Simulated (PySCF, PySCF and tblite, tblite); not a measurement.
# 2-chloro-5-methylphenol (C₇H₇ClO): a path driven as rotation about a bond, and NMR exchange, part 2 of 2

PySCF and tblite. Atoms count from 0. The steps go on from the part before.

### Step 7. Shieldings, saddle of leg 1: PBE0/pcSseg-1

The job: settings as JSON, then the geometry in Å.

```
{"job": {"kind": "nmr", "xc": "PBE0", "basis": "pcSseg-1", "pop": false}, "charge": 0, "multiplicity": 1}
C     -1.188619    -1.957992     0.743181
C     -0.559011    -0.673880     0.297471
C     -1.128694     0.550550     0.623877
C     -0.537011     1.736293     0.230394
C      0.640111     1.711128    -0.497897
Cl     1.390694     3.188900    -0.988068
C      1.229917     0.494913    -0.840561
O      2.360955     0.461622    -1.621536
C      0.620973    -0.683906    -0.433039
H     -0.962381    -2.762642     0.048250
H     -2.267520    -1.851971     0.824056
H     -0.803458    -2.239859     1.723647
H     -2.047211     0.579170     1.190675
H     -0.983357     2.684545     0.485334
H      3.150604     0.383270    -1.076905
H      1.084007    -1.620143    -0.708879
```

What it wrote:

```text
coarse grid: 14656 points
cycle   1  E = -805.6192895089  dE =  1.625e+00  |g| = 6.422e-01  |ddm| = 4.131e+00
cycle   2  E = -805.5586629436  dE =  6.063e-02  |g| = 8.637e-01  |ddm| = 1.522e+00
cycle   3  E = -805.6995048525  dE = -1.408e-01  |g| = 1.255e-01  |ddm| = 1.015e+00
cycle   4  E = -805.7029892687  dE = -3.484e-03  |g| = 4.919e-02  |ddm| = 1.913e-01
cycle   5  E = -805.7035389980  dE = -5.497e-04  |g| = 1.798e-02  |ddm| = 7.042e-02
cycle   6  E = -805.7036107074  dE = -7.171e-05  |g| = 3.476e-03  |ddm| = 2.188e-02
cycle   7  E = -805.7036136019  dE = -2.895e-06  |g| = 1.279e-03  |ddm| = 5.432e-03
final grid: 139016 points
cycle   8  E = -805.7659036479  dE = -3.671e-05  |g| = 1.018e-02  |ddm| = 4.813e-02
cycle   9  E = -805.7658847672  dE =  1.888e-05  |g| = 1.394e-02  |ddm| = 2.687e-02
cycle  10  E = -805.7659266211  dE = -4.185e-05  |g| = 1.417e-03  |ddm| = 1.640e-02
cycle  11  E = -805.7659269982  dE = -3.771e-07  |g| = 2.945e-04  |ddm| = 1.489e-03
cycle  12  E = -805.7659270135  dE = -1.530e-08  |g| = 1.354e-04  |ddm| = 4.335e-04
cycle  13  E = -805.7659270178  dE = -4.279e-09  |g| = 4.238e-05  |ddm| = 1.839e-04
cycle  14  E = -805.7659270182  dE = -4.648e-10  |g| = 9.780e-06  |ddm| = 5.551e-05
converged SCF energy = -805.7659270182

GIAO shielding tensors (ppm)
atom      isotropic    diamagn.    paramagn.     s11        s22        s33       span
  0 C      163.444     244.620     -81.176    143.090    157.527    189.717     46.627
  1 C       43.867     261.317    -217.451    -55.127     13.812    172.915    228.042
  2 C       56.105     252.320    -196.215    -44.677     50.851    162.142    206.819
  3 C       50.994     250.920    -199.926    -46.507     45.058    154.431    200.938
  4 C       48.987     255.837    -206.850    -30.531     59.042    118.450    148.982
  5 Cl     759.833    1144.872    -385.039    573.255    729.579    976.664    403.409
  6 C       27.398     249.607    -222.209    -60.905     29.241    113.858    174.763
  7 O      246.134     384.474    -138.339    197.466    246.063    294.874     97.408
  8 C       55.505     253.517    -198.011    -31.833     52.257    146.092    177.925
  9 H       29.425      28.748       0.677     24.300     29.000     34.974     10.674
 10 H       29.397      28.601       0.796     24.360     28.691     35.140     10.781
 11 H       29.028      27.936       1.092     25.781     26.131     35.173      9.392
 12 H       24.535      32.467      -7.932     20.814     24.475     28.317      7.503
 13 H       24.147      30.506      -6.358     19.703     23.882     28.857      9.154
 14 H       28.888      30.665      -1.777     22.679     23.189     40.795     18.116
 15 H       24.332      32.946      -8.614     20.398     23.360     29.239      8.841
```

Run time: 30 s. Hardware: 1 thread of Arm Neoverse V2, shared host; peak memory 0.89 GiB.

In short: HOMO -6.87 eV, LUMO -0.48 eV; dipole 2.88 D.

Orbitals, density, ELF and potential are computed afterwards from the orbital file.

Frontier orbitals at PBE0/pcSseg-1, with the share of their density that lies nearest to each atom:

| orbital | energy (eV) | lies on |
| --- | --- | --- |
| HOMO | -6.87 | C1, C4 about 20 % each; Cl5 20 %; C2, C6 about 11 % each |
| LUMO | -0.48 | C3, C8 about 22 % each; C1, C4 about 11 % each; C2, C6 about 7 % each |

ELF in a plane through or near 13 of the atoms.

Ten even steps from ' ' (0.00) to '@' (1.00):
```
                                                        
                                                        
                                                        
                                                        
                ..::::    ==@@##..                      
            ..==**##**..  @@@@@@**    ----..            
          ..==##--++##....%%@@@@--  **@@@@##..          
          ..++%%%%%%##==##::++++  ..%%@@@@##..          
            ..====**::..@@::::##--==**%%%%==..          
      --****==  ..##**--++==%%--::@@--++++++::          
    ..++%%%%##**++::--++    ++::::##**%%@@@@%%..        
    ..==##==##++%%..::%%==++==####....%%@@@@@@..        
      --##..--++**==%%++..%%::==**--  ..%%@@**          
      ::**@@@@##..  ++==..##++%%@@@@##                  
      ..--**##--  --@@@@@@==::%%@@@@@@..                
          ....    **@@@@@@--  --%%@@++                  
                  ::%%@@##                              
                      ..                                
                                                        
                                                        
```
The map spans 12.2 Å across and 10.5 Å up, centred on the molecule. Atoms in the plane (x, y in Å): C0 (2.4, 0.3), C1 (0.9, 0.0), C2 (0.5, -1.3), C3 (-0.9, -1.6), C4 (-1.8, -0.6), Cl5 (-3.5, -1.0), C6 (-1.4, 0.7), O7 (-2.3, 1.7), C8 (0.0, 1.0), H10 (3.0, -0.5), H12 (1.2, -2.1), H13 (-1.2, -2.6), H15 (0.3, 2.0).

On the surface of density 0.002 e/bohr³ the electrostatic potential runs from -1.41 V near O7 to 2.23 V near H14.

### Step 8. Shieldings, end: PBE0/pcSseg-1

The job: settings as JSON, then the geometry in Å.

```
{"job": {"kind": "nmr", "xc": "PBE0", "basis": "pcSseg-1", "pop": false}, "charge": 0, "multiplicity": 1}
C     -0.559585    -2.739026     0.100641
C      0.056200    -1.438806    -0.317384
C     -0.578302    -0.236343    -0.030195
C     -0.009297     0.967942    -0.400273
C      1.204093     0.986539    -1.063922
Cl     1.923694     2.485040    -1.530594
C      1.860261    -0.207560    -1.365012
O      3.047712    -0.157598    -2.017992
C      1.271847    -1.407442    -0.984512
H     -0.034528    -3.582410    -0.339720
H     -1.604572    -2.779606    -0.200197
H     -0.522123    -2.838380     1.185146
H     -1.525416    -0.241913     0.487134
H     -0.501981     1.900921    -0.177715
H      3.384051    -1.051030    -2.156607
H      1.780822    -2.333931    -1.218527
```

What it wrote:

```text
coarse grid: 14656 points
cycle   1  E = -805.6268560166  dE =  1.650e+00  |g| = 6.252e-01  |ddm| = 4.152e+00
cycle   2  E = -805.5733862327  dE =  5.347e-02  |g| = 8.330e-01  |ddm| = 1.514e+00
cycle   3  E = -805.7047856363  dE = -1.314e-01  |g| = 1.264e-01  |ddm| = 9.323e-01
cycle   4  E = -805.7083004872  dE = -3.515e-03  |g| = 4.032e-02  |ddm| = 1.715e-01
cycle   5  E = -805.7086385016  dE = -3.380e-04  |g| = 1.813e-02  |ddm| = 6.484e-02
cycle   6  E = -805.7087115481  dE = -7.305e-05  |g| = 4.316e-03  |ddm| = 2.256e-02
cycle   7  E = -805.7087160569  dE = -4.509e-06  |g| = 1.360e-03  |ddm| = 6.358e-03
final grid: 139016 points
cycle   8  E = -805.7707820852  dE = -3.337e-05  |g| = 1.055e-02  |ddm| = 5.010e-02
cycle   9  E = -805.7707546153  dE =  2.747e-05  |g| = 1.552e-02  |ddm| = 2.745e-02
cycle  10  E = -805.7708065388  dE = -5.192e-05  |g| = 1.724e-03  |ddm| = 1.744e-02
cycle  11  E = -805.7708071334  dE = -5.946e-07  |g| = 3.966e-04  |ddm| = 2.088e-03
cycle  12  E = -805.7708071630  dE = -2.956e-08  |g| = 1.789e-04  |ddm| = 6.391e-04
cycle  13  E = -805.7708071710  dE = -8.044e-09  |g| = 3.894e-05  |ddm| = 2.156e-04
cycle  14  E = -805.7708071714  dE = -3.652e-10  |g| = 9.936e-06  |ddm| = 5.287e-05
converged SCF energy = -805.7708071714

GIAO shielding tensors (ppm)
atom      isotropic    diamagn.    paramagn.     s11        s22        s33       span
  0 C      163.504     244.273     -80.769    143.237    157.283    189.991     46.754
  1 C       44.105     261.433    -217.327    -54.817     14.124    173.009    227.826
  2 C       60.864     253.565    -192.701    -38.314     56.129    164.778    203.092
  3 C       49.850     250.972    -201.121    -48.631     43.732    154.449    203.080
  4 C       59.611     254.053    -194.443    -11.661     65.842    124.652    136.312
  5 Cl     768.262    1145.154    -376.891    581.343    742.859    980.585    399.243
  6 C       27.639     253.049    -225.410    -54.397     15.788    121.527    175.924
  7 O      209.145     380.948    -171.803    166.271    224.172    236.991     70.720
  8 C       67.448     257.475    -190.027    -12.204     75.032    139.516    151.721
  9 H       29.797      28.563       1.234     24.668     29.512     35.210     10.542
 10 H       29.168      27.905       1.263     24.377     28.015     35.111     10.734
 11 H       29.038      28.117       0.921     24.930     26.998     35.187     10.257
 12 H       24.773      33.722      -8.948     20.969     24.853     28.499      7.530
 13 H       24.185      31.269      -7.084     19.938     23.839     28.778      8.840
 14 H       27.335      29.678      -2.343     19.197     25.830     36.978     17.782
 15 H       25.129      33.742      -8.613     21.062     24.717     29.607      8.545
```

It took 25 s on 1 thread of Arm Neoverse V2, shared host; peak memory 0.88 GiB.

In short: HOMO -6.54 eV, LUMO -0.38 eV; dipole 3.37 D.

### Step 9. Barriers, rates and exchange

The job: settings as JSON, then the geometry in Å.

```
{"job": {"smiles": "Cc1ccc(Cl)c(O)c1", "charge": 0, "mult": 1, "motion": "rotation", "what": "aryl ether", "atoms": [6, 7], "drives": [{"terms": [["t", [4, 6, 7, 14], 0.5], ["t", [8, 6, 7, 14], 0.5]], "by": 180, "n": 12}], "study": "path", "level": {"kind": "nmr", "xc": "PBE0", "basis": "pcSseg-1"}, "fields": [250, 300, 400], "first": 4, "seed": 197, "kind": "path"}, "charge": 0, "multiplicity": 1}
C     -0.680950    -2.765373     0.111818
C      0.010675    -1.506182    -0.312467
C     -0.538092    -0.262595    -0.021406
C      0.110316     0.900142    -0.395854
C      1.316012     0.822963    -1.065186
Cl     2.152867     2.276349    -1.551878
C      1.891783    -0.410749    -1.369723
O      3.067822    -0.512754    -2.023404
C      1.222090    -1.566388    -0.984182
H     -0.452676    -3.580631    -0.569704
H     -1.758050    -2.622555     0.147989
H     -0.345349    -3.054315     1.108014
H     -1.480347    -0.199299     0.500977
H     -0.317660     1.864757    -0.171463
H      3.392165     0.381102    -2.217536
H      1.675216    -2.515156    -1.225503
```

What it wrote:

```text
stationary points (kcal/mol above the start)
  n  kind          group   xTB      DFT    lowest mode
  0  minimum      C1       0.00     0.00      20.7
  1  saddle       C1       7.88     6.53    -438.2
  2  minimum      C1       2.94     3.48     -18.4

GFN2-xTB energies: T/K, barrier G, reaction G (kcal/mol), k forward, k back (1/s)
 150.00     7.12     2.88        132   2.11e+06
 200.00     7.12     2.86   6.88e+04   9.28e+07
 250.00     7.13     2.84   3.03e+06   9.25e+08
 298.15     7.15     2.82   3.56e+07   4.14e+09
 350.00     7.18     2.79   2.39e+08   1.32e+10
 400.00     7.22     2.76   9.43e+08   3.06e+10
 500.00     7.33     2.71   6.52e+09   9.97e+10

PBE0/pcSseg-1 + D3(BJ) energies: T/K, barrier G, reaction G (kcal/mol), k forward, k back (1/s)
 150.00     5.77     3.42   1.23e+04    1.2e+09
 200.00     5.77     3.40   2.06e+06   1.08e+10
 250.00     5.78     3.38    4.6e+07   4.16e+10
 298.15     5.80     3.36   3.48e+08   1.01e+11
 350.00     5.83     3.33   1.67e+09      2e+11
 400.00     5.87     3.30   5.16e+09    3.3e+11
 500.00     5.98     3.25   2.54e+10   6.69e+11
```

Barriers by level (kcal/mol; entropies in cal/(mol K)). Zero-point and thermal terms come from xTB in every row. ΔG‡ leaves symmetry out; the rate counts one path; effective ΔG‡, where given, is the barrier that would give that rate by Eyring's equation alone:

| level | ΔE‡ | with zero-point | ΔH‡ | ΔS‡ | ΔG‡ (298 K) | ΔE of reaction | k at 298 K (1/s) | effective ΔG‡ |
| --- | --- | --- | --- | --- | --- | --- | --- | --- |
| GFN2-xTB | 7.88 | 7.13 | 7.01 | -0.5 | 7.15 | 2.94 | 3.6e+07 | 7.15 |
| PBE0/pcSseg-1 + D3(BJ) | 6.53 | 5.78 | 5.66 | -0.5 | 5.80 | 3.48 | 3.5e+08 | 5.80 |

Sites that the driver pairs across this motion, and where their lines would merge (no couplings; faster rotations or exchange between molecules can average them sooner):

| nucleus | sites: shielding (ppm) | proton frequency (MHz) | spread (Hz) | coalescence (K) | lines at 298 K |
| --- | --- | --- | --- | --- | --- |
| 1H | H14: 25.96; H14 (end): 27.34 | 400 | 548 | not given | – |
| 13C | C3: 52.5; C3 (end): 49.9 | 400 | 262 | not given | – |
| 1H | H15: 24.57; H15 (end): 25.13 | 400 | 222 | not given | – |
| 13C | C1: 42.0; C1 (end): 44.1 | 400 | 208 | not given | – |
| 17O | O7: 213.0; O7 (end): 209.1 | 400 | 208 | not given | – |
| 13C | C4: 61.1; C4 (end): 59.6 | 400 | 151 | not given | – |
| 13C | C8: 66.3; C8 (end): 67.4 | 400 | 119 | not given | – |
| 13C | C6: 28.1; C6 (end): 27.6 | 400 | 50 | not given | – |

A dash: the driver gave no coalescence for this row (it judged the minor form too scarce).

Rows that set an atom against itself at the end compare its shielding in the two forms.

Lines of quadrupolar nuclei are broad, so their coalescence could hardly be seen.

### Step 10. Results

What follows sums up all 2 parts.

| quantity | value |
| --- | --- |
| barrier (PBE0/pcSseg-1 + D3(BJ)) | ΔE‡ 6.5, ΔG‡(298 K) 5.8 kcal/mol |
| barrier (GFN2-xTB) | ΔE‡ 7.9 kcal/mol |
| rate at 298 K | 3.5e+08 s⁻¹ |
| end of the path | 3.5 kcal/mol from the start |

**Reading.** DFT puts the top 6.5 kcal/mol above the start (xTB: 7.9); the rate from the DFT barrier is 3.5e+08 s⁻¹ at 298 K. An error of 1.4 kcal/mol changes that rate tenfold. A minimum keeps an imaginary mode.
